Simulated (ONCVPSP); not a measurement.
**Pseudopotential generation for Sb: ONCV, PBEsol**

Task: generate the file, and judge it by its errors in other configurations, its logarithmic derivatives, its ghosts and its cutoff.

The numbers are computed with ONCVPSP 4.0.1.1 (patched build) (PBEsol, scalar-relativistic, spin-unpolarised reference atom).

**1. The design**

The settings as typed:

| Item | Value |
| --- | --- |
| element | antimony (Sb, Z = 51) |
| type | optimised norm-conserving Vanderbilt (ONCV) |
| frozen core | [Ar] 3d10 |
| valence charge | 23 |
| reference configuration | 4s2 4p6 4d10 5s2 5p3 |
| partial waves | 4s+5s: rc 1.45 bohr, ncon 4, nbas 8, qcut 6.7 1/bohr, 2 projectors; 4p+5p: rc 1.35 bohr, ncon 3, nbas 7, qcut 10.1 1/bohr, 2 projectors; 4d: rc 1.15 bohr, ncon 3, nbas 8, qcut 12.6 1/bohr, 2 projectors, debl 3 Ha; f scattering state at 0.39 Ha: rc 1.40 bohr, ncon 4, nbas 7, qcut 7.5 1/bohr, 3 projectors, debl 3.6 Ha |
| local potential | polynomial inside 0.95 bohr (lpopt 5, dvloc0 0 Ha) |
| core correction | Teter function, fcfact 5.5, rcfact 1.1 |

The nodes and maxima of the atom's own shells, from an earlier all-electron run, set the scale for the radii.

All-electron outer shells of the reference configuration (PBEsol, scalar-relativistic, ld1.x):

```tsv
shell	level (eV)	outermost node (bohr)	outermost maximum (bohr)
3p	-750.06	0.13	0.29
3d	-515.82	–	0.24
4s	-148.62	0.39	0.73
4p	-101.63	0.39	0.76
4d	-33.45	0.38	0.84
5s	-12.88	0.95	1.90
5p	-4.84	1.04	2.35
```

**2. Generating the potential**

Contents of Sb.dat:

```
# ATOM AND REFERENCE CONFIGURATION
# atsym  z   nc   nv     iexc    psfile
  Sb 51.00    6    5  -116133      upf
#
#   n    l    f
    1    0    2.00
    2    0    2.00
    2    1    6.00
    3    0    2.00
    3    1    6.00
    3    2   10.00
    4    0    2.00
    4    1    6.00
    4    2   10.00
    5    0    2.00
    5    1    3.00
#
# PSEUDOPOTENTIAL AND OPTIMIZATION
# lmax
    3
#
#   l,   rc,      ep,       ncon, nbas, qcut
    0    1.45    0.00    4    8    6.70
    1    1.35    0.00    3    7   10.10
    2    1.15    0.00    3    8   12.60
    3    1.40    0.39    4    7    7.50
#
# LOCAL POTENTIAL
# lloc, lpopt,  rc(5),   dvloc0
    4    5    0.95    0.00
#
# VANDERBILT-KLEINMAN-BYLANDER PROJECTORs
# l, nproj, debl
    0    2    2.20
    1    2    1.50
    2    2    3.00
    3    3    3.60
#
# MODEL CORE CHARGE
# icmod, fcfact, rcfact
    3    5.50    1.10
#
# LOG DERIVATIVE ANALYSIS
# epsh1, epsh2, depsh
   -7.00    5.00    0.04
#
# OUTPUT GRID
# rlmax, drl
    6.00    0.01
#
# TEST CONFIGURATIONS
# ncnf
    4
# nvcnf
#   n    l    f
    5
    4    0    2.00
    4    1    6.00
    4    2   10.00
    5    0    2.00
    5    1    2.00
#
    5
    4    0    2.00
    4    1    6.00
    4    2   10.00
    5    0    2.00
    5    1    1.00
#
    5
    4    0    2.00
    4    1    6.00
    4    2   10.00
    5    0    2.00
    5    1    0.00
#
    5
    4    0    2.00
    4    1    5.00
    4    2   10.00
    5    0    2.00
    5    1    3.00
#
```

The run is started by

```
oncvpsp.x < Sb.dat > Sb.out
```

The output, Sb.out (without the consistency checks and plot data):

```text
ONCVPSP  (Optimized Norm-Conservinng Vanderbilt PSeudopotential)
scalar-relativistic version 4.0.1.1, modified

#   n    l    f        energy (Ha)
    1    0    2.00    -1.1131426E+03
    2    0    2.00    -1.6939684E+02
    2    1    6.00    -1.5210016E+02
    3    0    2.00    -3.3201395E+01
    3    1    6.00    -2.7564070E+01
    3    2   10.00    -1.8956078E+01
    4    0    2.00    -5.4616443E+00
    4    1    6.00    -3.7348052E+00
    4    2   10.00    -1.2292648E+00
    5    0    2.00    -4.7319649E-01
    5    1    3.00    -1.7802957E-01

Reference configufation results
  iterations    25
  all-electron total energy (Ha)   -6.47862820D+03

Begin loop to  construct optimized pseudo wave functions
and semi-local pseudopoentials for all angular momenta

Calculating optimized projector #   1

 for l=   0

    Fraction of norm inside rc  0.981179
    Optimizing pswf for qcut=   6.70 a_B^-1,  ecut=  22.46 Ha
    Residual kinetic energy error=  1.50D-04 Ha

    Energy error per electron        Cutoff
         Ha          eV             Ha
         0.01000     0.27211        9.31
         0.00100     0.02721       12.39
         0.00010     0.00272       31.59
         0.00001     0.00027       84.83

Calculating optimized projector #   2

 for l=   0

    Fraction of norm inside rc  0.131803
    Optimizing pswf for qcut=   6.70 a_B^-1,  ecut=  22.46 Ha
    Residual kinetic energy error=  5.64D-04 Ha

    Energy error per electron        Cutoff
         Ha          eV             Ha
         0.01000     0.27211        8.80
         0.00100     0.02721       20.20
         0.00010     0.00272       63.11
         0.00001     0.00027      110.51

Calculating optimized projector #   1

 for l=   1

    Fraction of norm inside rc  0.937861
    Optimizing pswf for qcut=  10.09 a_B^-1,  ecut=  50.89 Ha
    Residual kinetic energy error=  4.05D-07 Ha

    Energy error per electron        Cutoff
         Ha          eV             Ha
         0.01000     0.27211       20.57
         0.00100     0.02721       25.23
         0.00010     0.00272       29.08
         0.00001     0.00027       35.40

Calculating optimized projector #   2

 for l=   1

    Fraction of norm inside rc  0.042769
    Optimizing pswf for qcut=  10.09 a_B^-1,  ecut=  50.89 Ha
    Residual kinetic energy error=  3.37D-07 Ha

    Energy error per electron        Cutoff
         Ha          eV             Ha
         0.01000     0.27211       15.73
         0.00100     0.02721       21.07
         0.00010     0.00272       25.46
         0.00001     0.00027       39.45

   Wellstate for l =  2  n =  6
     eigenvalue =   1.7707
     asymptotic potential =   2.2707
     half-point radius =  3.6703

Calculating optimized projector #   1

 for l=   2

    Fraction of norm inside rc  0.673144
    Optimizing pswf for qcut=  12.58 a_B^-1,  ecut=  79.16 Ha
    Residual kinetic energy error=  6.83D-08 Ha

    Energy error per electron        Cutoff
         Ha          eV             Ha
         0.01000     0.27211       39.27
         0.00100     0.02721       49.95
         0.00010     0.00272       58.96
         0.00001     0.00027       66.71

Calculating optimized projector #   2

 for l=   2

    Fraction of norm inside rc  0.049300
    Optimizing pswf for qcut=  12.58 a_B^-1,  ecut=  79.16 Ha
    Residual kinetic energy error=  5.19D-08 Ha

    Energy error per electron        Cutoff
         Ha          eV             Ha
         0.01000     0.27211       32.40
         0.00100     0.02721       44.61
         0.00010     0.00272       55.23
         0.00001     0.00027       64.13

   Wellstate for l =  3  n =  4
     eigenvalue =   0.3900
     asymptotic potential =   0.8900
     half-point radius =  7.3635

   Wellstate for l =  3  n =  6
     eigenvalue =   3.9900
     asymptotic potential =   4.4900
     half-point radius =  2.9763

   Wellstate for l =  3  n =  7
     eigenvalue =   7.5900
     asymptotic potential =   8.0900
     half-point radius =  2.7402

Calculating optimized projector #   1

 for l=   3

    Fraction of norm inside rc  0.010541
    Optimizing pswf for qcut=   7.50 a_B^-1,  ecut=  28.13 Ha
    Residual kinetic energy error=  5.65D-04 Ha

    Energy error per electron        Cutoff
         Ha          eV             Ha
         0.01000     0.27211       14.15
         0.00100     0.02721       25.64
         0.00010     0.00272       74.34
         0.00001     0.00027       99.47

Calculating optimized projector #   2

 for l=   3

    Fraction of norm inside rc  0.130058
    Optimizing pswf for qcut=   7.50 a_B^-1,  ecut=  28.13 Ha
    Residual kinetic energy error=  1.80D-01 Ha

    Energy error per electron        Cutoff
         Ha          eV             Ha
         0.01000     0.27211       60.19
         0.00100     0.02721      114.65
         0.00010     0.00272      131.92
         0.00001     0.00027      143.89

Calculating optimized projector #   3

 for l=   3

    Fraction of norm inside rc  0.122109
    Optimizing pswf for qcut=   7.50 a_B^-1,  ecut=  28.13 Ha
    Residual kinetic energy error=  5.21D-01 Ha

    Energy error per electron        Cutoff
         Ha          eV             Ha
         0.01000     0.27211       54.80
         0.00100     0.02721      163.29
         0.00010     0.00272      182.95
         0.00001     0.00027      232.20

Construct Vanderbilt / Kleinmman-Bylander projectors

B matrix Hermiticity error, ll=   0
   1   2    1.0296E-03

  Orthonormal projector coefficients  1.6003E+01  3.0600E+00

B matrix Hermiticity error, ll=   1
   1   2    5.0147E-04

  Orthonormal projector coefficients  1.0850E+01  1.7557E+00

B matrix Hermiticity error, ll=   2
   1   2   -4.3249E-04

  Orthonormal projector coefficients  3.5712E+00  5.3805E-01

B matrix Hermiticity error, ll=   3
   1   2   -4.5970E-05
   1   3    2.6356E-05
   2   3    2.9228E-04

  Orthonormal projector coefficients -1.6024E+02 -8.5632E+00 -7.0525E+00

Model core correction analysis
  based on d2Exc/dn_idn_j

d2excae - all-electron derivatives

   -3.490709D-02   -3.202940D-02   -2.470538D-02   -2.768050D-03
   -1.479308D-03
   -3.202951D-02   -3.038619D-02   -2.477574D-02   -3.263311D-03
   -1.583704D-03
   -2.470557D-02   -2.477583D-02   -2.334492D-02   -6.594008D-03
   -3.111662D-03
   -2.768047D-03   -3.263246D-03   -6.593655D-03   -2.479676D-02
   -1.985566D-02
   -1.479330D-03   -1.583709D-03   -3.111588D-03   -1.985528D-02
   -2.175530D-02

d2excps - pseudofunction derivatives with no core correction

   -5.188929D-02   -3.650685D-02   -2.563826D-02   -5.015505D-03
   -2.007169D-03
   -3.650784D-02   -3.425775D-02   -2.740739D-02   -3.724018D-03
   -1.885056D-03
   -2.563831D-02   -2.740750D-02   -2.548492D-02   -6.616859D-03
   -3.262962D-03
   -5.017228D-03   -3.723968D-03   -6.616508D-03   -2.505517D-02
   -1.989707D-02
   -2.007295D-03   -1.885070D-03   -3.262890D-03   -1.989669D-02
   -2.177618D-02

rms 2nd derivative error    3.873237E-03

rmatch, rhocmatch    0.5182   50.9645

Teter function model core charge with specified parameters

d2excps - pseudofunction derivatives with core correction

   -3.592217D-02   -3.164121D-02   -2.390559D-02   -3.108494D-03
   -1.619844D-03
   -3.164122D-02   -3.195275D-02   -2.645957D-02   -3.185188D-03
   -1.703674D-03
   -2.390566D-02   -2.645965D-02   -2.508843D-02   -6.428878D-03
   -3.186402D-03
   -3.108488D-03   -3.185120D-03   -6.428524D-03   -2.482546D-02
   -1.985448D-02
   -1.619864D-03   -1.703682D-03   -3.186330D-03   -1.985410D-02
   -2.176227D-02

rms 2nd derivative error    7.524545E-04

Pseudoatom total energy -241.530780

Diagnostic tests using Vanderbilt-Kleinman-Bylander pseudopotentials
  1 or more projectors used as specified by nproj input data

   l    rcore       rmatch      e in        delta e   norm test  slope test

   0   1.4500449   1.4940714  -5.4616443   0.0000070   1.0002982   1.0002637
   0   1.4500449   1.4940714  -0.4731965   0.0000064   1.0000530   1.0000399

   1   1.3576995   1.3989222  -3.7348052   0.0000057   1.0002541   1.0002566
   1   1.3576995   1.3989222  -0.1780296   0.0000135   1.0000887   1.0000645

   2   1.1552027   1.1902772  -1.2292648  -0.0000027   1.0001910   1.0002332
   2   1.1552027   1.1902772   1.7707352   0.0000645   1.0005088   1.0005088

   3   1.4073158   1.4500449   0.3900000   0.0000397   1.0001547   1.0001547
   3   1.4073158   1.4500449   3.9900000   0.0000373   1.0003159   1.0003159
   3   1.4073158   1.4500449   7.5900000   0.0003088   1.0004042   1.0004042

 Testing for bound ghosts
   n   l    E NL Schr. Eq   E Basis Diag.   E Cutoff

   1   0       -5.461637       -5.461636    126.27
   2   0       -0.473190       -0.446158    126.27

   2   1       -3.734800       -3.734802    121.74
   3   1       -0.178016       -0.056962    121.74

   3   2       -1.229268       -1.227593    258.22

       3                      -62.110682    194.76  WARNING - GHOST(-)

 Testing for highly-localized positive-energy ghosts
       l    <radius>/rc     E Basis Diag.   E Cutoff

       0        0.888274        6.248647    126.27  WARNING - GHOST(+)

       3        0.770468       81.073266    194.76  WARNING - GHOST(+)

Test configuration 0

   n   l     f        eae           eps        diff
   1   0  2.0000-1113.14261742
   2   0  2.0000 -169.39683979
   2   1  6.0000 -152.10016207
   3   0  2.0000  -33.20139538
   3   1  6.0000  -27.56407027
   3   2 10.0000  -18.95607847
   4   0  2.0000   -5.46164435   -5.46163737    6.98D-06
   4   1  6.0000   -3.73480523   -3.73479954    5.69D-06
   4   2 10.0000   -1.22926478   -1.22926751   -2.73D-06
   5   0  2.0000   -0.47319649   -0.47319014    6.35D-06
   5   1  3.0000   -0.17802957   -0.17801611    1.35D-05

    Total energies and differences
      AE_ref= -6.47862820D+03  AE_tst= -6.47862820D+03  dif=  0.00D+00
      PS_ref= -2.41530780D+02  PS_tst= -2.41530780D+02  dif= -2.84D-14
      PSP excitation error=  2.84D-14

Test configuration 1

   n   l     f        eae           eps        diff
   1   0  2.0000-1113.45979477
   2   0  2.0000 -169.71247864
   2   1  6.0000 -152.41598657
   3   0  2.0000  -33.51649058
   3   1  6.0000  -27.87918025
   3   2 10.0000  -19.27116163
   4   0  2.0000   -5.77575994   -5.77576563   -5.69D-06
   4   1  6.0000   -4.04882075   -4.04881046    1.03D-05
   4   2 10.0000   -1.54230101   -1.54229290    8.11D-06
   5   0  2.0000   -0.76106179   -0.76104583    1.60D-05
   5   1  2.0000   -0.44211936   -0.44209798    2.14D-05

    Total energies and differences
      AE_ref= -6.47862820D+03  AE_tst= -6.47832155D+03  dif=  3.07D-01
      PS_ref= -2.41530780D+02  PS_tst= -2.41224068D+02  dif=  3.07D-01
      PSP excitation error= -5.85D-05

Test configuration 2

   n   l     f        eae           eps        diff
   1   0  2.0000-1113.83132742
   2   0  2.0000 -170.08090908
   2   1  6.0000 -152.78477244
   3   0  2.0000  -33.88378005
   3   1  6.0000  -28.24649626
   3   2 10.0000  -19.63843696
   4   0  2.0000   -6.14078855   -6.14103263   -2.44D-04
   4   1  6.0000   -4.41355695   -4.41358804   -3.11D-05
   4   2 10.0000   -1.90490443   -1.90486590    3.85D-05
   5   0  2.0000   -1.08434701   -1.08433653    1.05D-05
   5   1  1.0000   -0.73967346   -0.73964279    3.07D-05

    Total energies and differences
      AE_ref= -6.47862820D+03  AE_tst= -6.47773311D+03  dif=  8.95D-01
      PS_ref= -2.41530780D+02  PS_tst= -2.40635511D+02  dif=  8.95D-01
      PSP excitation error= -1.80D-04

Test configuration 3

   n   l     f        eae           eps        diff
   1   0  2.0000-1114.24755599
   2   0  2.0000 -170.49223930
   2   1  6.0000 -153.19665073
   3   0  2.0000  -34.29327097
   3   1  6.0000  -28.65602685
   3   2 10.0000  -20.04791359
   4   0  2.0000   -6.54650935   -6.54727475   -7.65D-04
   4   1  6.0000   -4.81873360   -4.81886419   -1.31D-04
   4   2 10.0000   -2.30655735   -2.30646511    9.22D-05
   5   0  2.0000   -1.43249165   -1.43251473   -2.31D-05

    Total energies and differences
      AE_ref= -6.47862820D+03  AE_tst= -6.47683476D+03  dif=  1.79D+00
      PS_ref= -2.41530780D+02  PS_tst= -2.39736956D+02  dif=  1.79D+00
      PSP excitation error= -3.75D-04

Test configuration 4

   n   l     f        eae           eps        diff
   1   0  2.0000-1113.92371770
   2   0  2.0000 -170.13010596
   2   1  6.0000 -152.83844546
   3   0  2.0000  -33.91569036
   3   1  6.0000  -28.27871974
   3   2 10.0000  -19.67050108
   4   0  2.0000   -6.09591280   -6.10907032   -1.32D-02
   4   1  5.0000   -4.35361368   -4.35715056   -3.54D-03
   4   2 10.0000   -1.80700173   -1.80659474    4.07D-04
   5   0  2.0000   -0.84744120   -0.84801316   -5.72D-04
   5   1  3.0000   -0.49903731   -0.49903516    2.15D-06

    Total energies and differences
      AE_ref= -6.47862820D+03  AE_tst= -6.47459319D+03  dif=  4.04D+00
      PS_ref= -2.41530780D+02  PS_tst= -2.37491494D+02  dif=  4.04D+00
      PSP excitation error= -4.27D-03
```

It took 8.2 s on 1 thread of Neoverse-N1, shared host.

All-electron and pseudo partial waves u(r) = r·R(r), from the program's wave files:

```csv
r (bohr),4s AE,4s PS,4d AE,4d PS
0.072,0.4719,0.2012,-0.1882,0.0040
0.145,-0.0386,0.3980,-0.5026,0.0308
0.217,-0.6778,0.5786,-0.5579,0.0958
0.290,-0.6654,0.7421,-0.3681,0.2060
0.362,-0.2268,0.8798,-0.0629,0.3515
0.435,0.3260,0.9916,0.2642,0.5201
0.507,0.7907,1.0720,0.5477,0.6871
0.580,1.1107,1.1216,0.7714,0.8374
0.652,1.2772,1.1393,0.9255,0.9532
0.725,1.3235,1.1273,1.0206,1.0310
0.798,1.2835,1.0887,1.0653,1.0692
0.870,1.1911,1.0291,1.0714,1.0731
0.942,1.0712,0.9530,1.0502,1.0509
1.015,0.9394,0.8638,1.0095,1.0096
1.088,0.8090,0.7673,0.9562,0.9561
1.160,0.6884,0.6692,0.8966,0.8965
1.232,0.5794,0.5727,0.8336,0.8334
1.305,0.4822,0.4807,0.7689,0.7688
1.378,0.3983,0.3981,0.7054,0.7053
1.450,0.3279,0.3278,0.6451,0.6450
1.522,0.2686,0.2685,0.5879,0.5878
1.595,0.2185,0.2185,0.5335,0.5334
1.668,0.1771,0.1771,0.4830,0.4829
1.740,0.1435,0.1435,0.4370,0.4369
1.812,0.1160,0.1160,0.3948,0.3947
1.885,0.0933,0.0933,0.3556,0.3556
```

Densities times 4π (e/bohr³); a dash where the program caps the true core:

```csv
r (bohr),pseudo valence,true core,model core
0.072,18.79,–,266.5
0.217,26.03,–,176.1
0.362,39.14,–,74.08
0.507,48.77,59.37,18.01
0.652,46.55,7.931,1.974
0.798,35.02,0.979,0.02939
0.942,22.33,0.1239,0.005869
1.088,12.82,0.01546,0.000459
1.232,7.199,0.002027,0.0002587
1.378,4.126,0.0002662,2.631e-05
1.522,2.544,3.682e-05,2.657e-05
1.668,1.682,5.036e-06,2.753e-06
1.812,1.196,6.75e-07,0
```

**3. The configuration tests of the same run**

Energies count from the reference configuration 4s2 4p6 4d10 5s2 5p3; the error is all-electron less pseudo.

| valence configuration | charge | ΔE all-electron (eV) | error AE − PS (meV) |
| --- | --- | --- | --- |
| 4s2 4p6 4d10 5s2 5p2 | +1 | 8.344 | -1.6 |
| 4s2 4p6 4d10 5s2 5p1 | +2 | 24.357 | -4.9 |
| 4s2 4p6 4d10 5s2 5p0 | +3 | 48.802 | -10 |
| 4s2 4p5 4d10 5s2 5p3 | +1 | 109.798 | -116 |

**4. Logarithmic derivatives**

Taken from the files of the generation run. The phase is arctan(r·R′/R) of the radial function R, unwrapped, with energies in Ha. A pole is an energy at which the radial function vanishes at the test radius. The pseudo phase is shifted by a multiple of π to meet the all-electron one at the reference energy. Levels narrower than the energy grid can be missing from the poles. The last column is the largest difference on the grid between −0.5 and +0.5 Ha.

```tsv
channel	radius (bohr)	reference (Ha)	poles AE	poles PS	window around the reference with phases within 0.05 rad (Ha)	largest difference near zero (rad)
s	1.47	-0.47	-5.18	-5.18	below 4.8	0.002
p	1.37	-0.18	-3.03	-3.03	the whole range	0.000
d	1.17	-1.23	1.40	1.40	the whole range	0.000
f	1.42	0.39	3.02	3.02	the whole range	0.000
```

Phases (rad) along the scan:

```csv
E (Ha),s AE,s PS,d AE,d PS
-6.96,1.192,1.192,1.193,1.193
-6.32,0.987,0.987,1.152,1.152
-5.68,-0.938,-0.938,1.096,1.096
-5.04,-1.622,-1.623,1.017,1.016
-4.40,-1.748,-1.748,0.893,0.893
-3.76,-1.821,-1.822,0.684,0.684
-3.12,-1.889,-1.889,0.301,0.301
-2.48,-1.969,-1.970,-0.297,-0.297
-1.84,-2.082,-2.083,-0.833,-0.833
-1.20,-2.266,-2.266,-1.144,-1.144
-0.56,-2.605,-2.605,-1.319,-1.319
0.08,-3.198,-3.198,-1.430,-1.430
0.72,-3.805,-3.808,-1.507,-1.507
1.36,-4.158,-4.163,-1.567,-1.567
2.00,-4.346,-4.353,-1.618,-1.618
2.64,-4.457,-4.467,-1.665,-1.665
3.28,-4.530,-4.545,-1.711,-1.711
3.92,-4.583,-4.605,-1.761,-1.761
4.56,-4.623,-4.660,-1.818,-1.818
```

**5. Convergence and ghost test**

From the same output: the cutoffs (Ha) at which the residual kinetic energy of the hardest occupied pseudo-wave falls to 1 and 0.1 mHa per electron are 50 Ha and 63 Ha.

The program's own ghost test: GHOST(-) flagged for f at -1690.1 eV; GHOST(+) flagged for s at 170.0 eV, f at 2206.1 eV.

Cutoff (Ha) at which the first wave of each channel reaches a given error (Ha per electron):

```csv
error,s,p,d,f
1.0e-02,9.3,20.6,39.3,14.1
3.2e-03,10.7,23.0,44.8,20.4
1.0e-03,12.4,25.2,49.9,25.6
3.2e-04,19.6,27.3,54.7,31.6
1.0e-04,31.6,29.1,59.0,74.3
3.2e-05,74.5,30.8,63.0,91.2
1.0e-05,84.8,35.4,66.7,99.5
```

**6. Outcome**

```
                                                quantity                               value
  cutoffs for 1 and 0.1 mHa per electron, occupied waves                     50 Ha and 63 Ha
                                            bound ghosts                    f at -1690.12 eV
                                          GHOST(+) flags           s at 170 eV, f at 2206 eV
                            largest test error (AE − PS)  -116 meV, for 4s2 4p5 4d10 5s2 5p3
largest phase difference near zero energy, channels read                           0.002 rad
 rms error of d²Exc/dn², without and with the model core                   3.87 and 0.75 mHa
```

What this shows: It has a bound ghost (f), a state that the atom doesn't have, and that rules the file out. By total energies transferability is fair for so large an energy: the largest error is 116 meV on 109.8 eV, for 4s2 4p5 4d10 5s2 5p3. That test lies far up in energy; among those under 40 eV, nearer to bonding, the largest error is 4.9 meV. The potential is hard: the looser tolerance needs 50 Ha. At the looser tolerance the 4d wave is the slowest; 4p needs 25 Ha. Near zero energy the phases of the channels with partial waves agree within 0.002 rad. The program also flags highly localised states, GHOST(+) (s, f). These are tests on the free atom; a crystal test is still owed.
